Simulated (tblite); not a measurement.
**doublet CH5AlOS+: levels of theory compared**

Aim: a comparison of 3 runs (GFN1-xTB, GFN2-xTB, IPEA1-xTB) of doublet CH5AlOS+. Input form: an ASE script.

Program for the calculation: tblite 0.8.0.

30 further runs of the same task are left out: 30 set aside as unsound or not needed.

## 1. The molecule

CH5AlOS+: 9 atoms, total charge +1, spin state doublet. SMILES of the parent species: `C[S][AlH][OH]`. Geometry: a GFN2-xTB relaxation, a rough one for these elements and not checked as a minimum. This is one conformer, not always the lowest. That shape belongs to the parent species and isn't relaxed for this state.

Bond lengths: C1–S2 1.833 Å, S2–Al3 2.202 Å, Al3–O4 1.634 Å, C1–H5 1.093 Å, C1–H6 1.086 Å, C1–H7 1.086 Å, Al3–H8 1.522 Å, O4–H9 0.947 Å. Some angles: C1–S2–Al3 97.7°, S2–Al3–O4 121.8°, S2–C1–H5 110.4°, S2–C1–H6 108.2°, S2–C1–H7 108.2°, S2–Al3–H8 117.1°, O4–Al3–H8 121.1°, Al3–O4–H9 179.6°, H5–C1–H6 110.1°, H5–C1–H7 110.1°.

## 2. Energy and gradient at GFN1-xTB (run 1)

run.py

```python
# GFN1-xTB energy and gradient with ASE
import json
import numpy as np
from ase import Atom, Atoms
from tblite.ase import TBLite
from ase.units import Hartree
from ase.units import Debye

mol = Atoms([
    Atom("C", (0.135990, 0.932270, -1.559530)),
    Atom("S", (0.234030, 1.315550, 0.230360)),
    Atom("Al", (-0.109250, -0.723560, 0.987850)),
    Atom("O", (-0.145090, -1.054020, 2.588160)),
    Atom("H", (-0.045130, -0.135100, -1.710520)),
    Atom("H", (-0.676480, 1.512010, -1.986870)),
    Atom("H", (1.076550, 1.219130, -2.019450)),
    Atom("H", (-0.311180, -1.822550, -0.046070)),
    Atom("H", (-0.159450, -1.243720, 3.516060)),
])
start = mol.get_positions()

mol.calc = TBLite(
    method="GFN1-xTB",
    charge=1,
    multiplicity=2,
    accuracy=0.1,
    verbosity=0,
)
print(f"Potential energy: {mol.get_potential_energy() / Hartree:.6f} Eh")
print(f"Dipole: {np.linalg.norm(mol.get_dipole_moment()) / Debye:.4f} D")
print("Charges:", np.round(mol.get_charges(), 4))
print("Forces (eV/angstrom):")
for a, F in zip(mol, mol.get_forces()):
    print(f"{a.symbol:<2} {F[0]:11.6f} {F[1]:11.6f} {F[2]:11.6f}")
json.dump(dict(energy=mol.get_potential_energy(), forces=mol.get_forces().tolist(), dipole=mol.get_dipole_moment().tolist(), charges=mol.get_charges().tolist(),
               symbols=mol.get_chemical_symbols(), start=start.tolist(), final=mol.positions.tolist()), open("results.json", "w"))
```

Launch:

```console
$ python run.py
```

The log of the run:

```text
Potential energy: -14.059549 Eh
Dipole: 0.6982 D
Charges: [ 0.0173  0.082   0.6563 -0.5469  0.0834  0.1196  0.1197  0.0458  0.4228]
Forces (eV/angstrom):
C     0.028696    0.072049    0.925783
S    -0.083580   -0.379743   -0.842844
Al   -0.071440   -0.426571   -0.168154
O     0.038731    0.247254   -0.467058
H     0.020126    0.132988   -0.142763
H    -0.035870    0.146700   -0.081054
H     0.082587    0.129595   -0.085002
H     0.031847    0.173871    0.342752
H    -0.011097   -0.096143    0.518341
```

It took 0.67 s on 1 thread of Intel Xeon at 2.50GHz (Skylake/Cascade Lake), shared host.

## 3. Energy and gradient at GFN2-xTB (run 2)

molecule.xyz

```xyz
9

C      0.135990     0.932270    -1.559530
S      0.234030     1.315550     0.230360
Al    -0.109250    -0.723560     0.987850
O     -0.145090    -1.054020     2.588160
H     -0.045130    -0.135100    -1.710520
H     -0.676480     1.512010    -1.986870
H      1.076550     1.219130    -2.019450
H     -0.311180    -1.822550    -0.046070
H     -0.159450    -1.243720     3.516060
```

calc.py

```python
import json
import numpy as np
from ase.io import read
from tblite.ase import TBLite
from ase.units import kcal, mol as mol_
from ase.units import Debye

mol = read("molecule.xyz")
start = mol.get_positions()

mol.calc = TBLite(
    method="GFN2-xTB",
    charge=1,
    multiplicity=2,
    accuracy=0.1,
    verbosity=0,
)
print(f"Energy: {mol.get_potential_energy() / (kcal / mol_):.6f} kcal/mol")
print(f"Dipole: {np.linalg.norm(mol.get_dipole_moment()) / Debye:.4f} D")
for a, q in zip(mol, mol.get_charges()):
    print(f"{a.symbol}{a.index + 1} {q:+.4f}")
print("Forces (eV/angstrom):")
for a, F in zip(mol, mol.get_forces()):
    print(f"{a.symbol:<2} {F[0]:11.6f} {F[1]:11.6f} {F[2]:11.6f}")
json.dump(dict(energy=mol.get_potential_energy(), forces=mol.get_forces().tolist(), dipole=mol.get_dipole_moment().tolist(), charges=mol.get_charges().tolist(),
               symbols=mol.get_chemical_symbols(), start=start.tolist(), final=mol.positions.tolist()), open("results.json", "w"))
```

Launch:

```console
$ python calc.py
```

The log of the run:

```text
Energy: -7955.208536 kcal/mol
Dipole: 0.9524 D
C1 -0.1253
S2 +0.2525
Al3 +0.4390
O4 -0.4048
H5 +0.1412
H6 +0.1541
H7 +0.1541
H8 +0.0151
H9 +0.3740
Forces (eV/angstrom):
C    -0.008542   -0.115639    0.659643
S     0.125653    0.812385   -0.829757
Al   -0.237947   -1.469017    1.154575
O     0.066190    0.411550   -0.862573
H    -0.012716   -0.058418   -0.141463
H    -0.017241    0.152854   -0.075900
H     0.066750    0.141036   -0.079271
H     0.031861    0.198695   -0.065595
H    -0.014008   -0.073446    0.240340
```

Wall time 4.6 s (1 thread of Intel Xeon at 2.50GHz (Skylake/Cascade Lake), shared host); peak memory 0.087 GiB.

## 4. Energy and gradient at IPEA1-xTB (run 3)

xtb_job.py

```python
import json
import numpy as np
from ase import Atom, Atoms
from tblite.ase import TBLite
from ase.units import Debye

atoms = Atoms([
    Atom("C", (0.135990, 0.932270, -1.559530)),
    Atom("S", (0.234030, 1.315550, 0.230360)),
    Atom("Al", (-0.109250, -0.723560, 0.987850)),
    Atom("O", (-0.145090, -1.054020, 2.588160)),
    Atom("H", (-0.045130, -0.135100, -1.710520)),
    Atom("H", (-0.676480, 1.512010, -1.986870)),
    Atom("H", (1.076550, 1.219130, -2.019450)),
    Atom("H", (-0.311180, -1.822550, -0.046070)),
    Atom("H", (-0.159450, -1.243720, 3.516060)),
])
start = atoms.get_positions()

atoms.calc = TBLite(
    method="IPEA1-xTB",
    charge=1,
    multiplicity=2,
    accuracy=0.1,
    spin_polarization=1.0,
    verbosity=0,
)
print(f"E: {atoms.get_potential_energy():.6f} eV")
print(f"Dipole: {np.linalg.norm(atoms.get_dipole_moment()) / Debye:.4f} D")
for a, q in zip(atoms, atoms.get_charges()):
    print(f"{a.symbol}{a.index + 1} {q:+.4f}")
print("Forces (eV/angstrom):")
for a, F in zip(atoms, atoms.get_forces()):
    print(f"{a.symbol:<2} {F[0]:11.6f} {F[1]:11.6f} {F[2]:11.6f}")
json.dump(dict(energy=atoms.get_potential_energy(), forces=atoms.get_forces().tolist(), dipole=atoms.get_dipole_moment().tolist(), charges=atoms.get_charges().tolist(),
               symbols=atoms.get_chemical_symbols(), start=start.tolist(), final=atoms.positions.tolist()), open("results.json", "w"))
```

Launch:

```console
$ python xtb_job.py
```

The log of the run:

```text
E: -397.916360 eV
Dipole: 0.4177 D
C1 -0.0060
S2 +0.1683
Al3 +0.4760
O4 -0.3267
H5 +0.0934
H6 +0.1210
H7 +0.1211
H8 +0.0544
H9 +0.2984
Forces (eV/angstrom):
C    -0.002441   -0.044829    0.342077
S    -0.080257   -0.372786   -0.690069
Al   -0.164477   -0.978376   -0.170574
O     0.055352    0.387785   -0.993606
H     0.023170    0.131981    0.028680
H    -0.011881    0.168631    0.083454
H     0.073395    0.157216    0.079308
H     0.115887    0.645107    0.653130
H    -0.008747   -0.094728    0.667601
```

It took 1.2 s on 1 thread of Intel Xeon at 2.50GHz (Skylake/Cascade Lake), shared host.

## 5. Overview of the runs

```tsv
run	level	spin polarization	energy (Eh)	largest force (eV/Å)	wall time
1	GFN1-xTB	–	-14.059549	0.929	0.67 s
2	GFN2-xTB	–	-12.677432	1.884	4.6 s
3	IPEA1-xTB	1	-14.623157	1.068	1.2 s
```

## 6. What came out

| quantity | value |
| --- | --- |
| run 3: total energy | -14.62316 Eh |
| run 3: largest force on an atom | 1.068 eV/Å |

**Reading.** Force-field and semi-empirical energies have zeros of their own, so their totals don't compare. All runs together took 6.5 s, the longest 4.6 s.
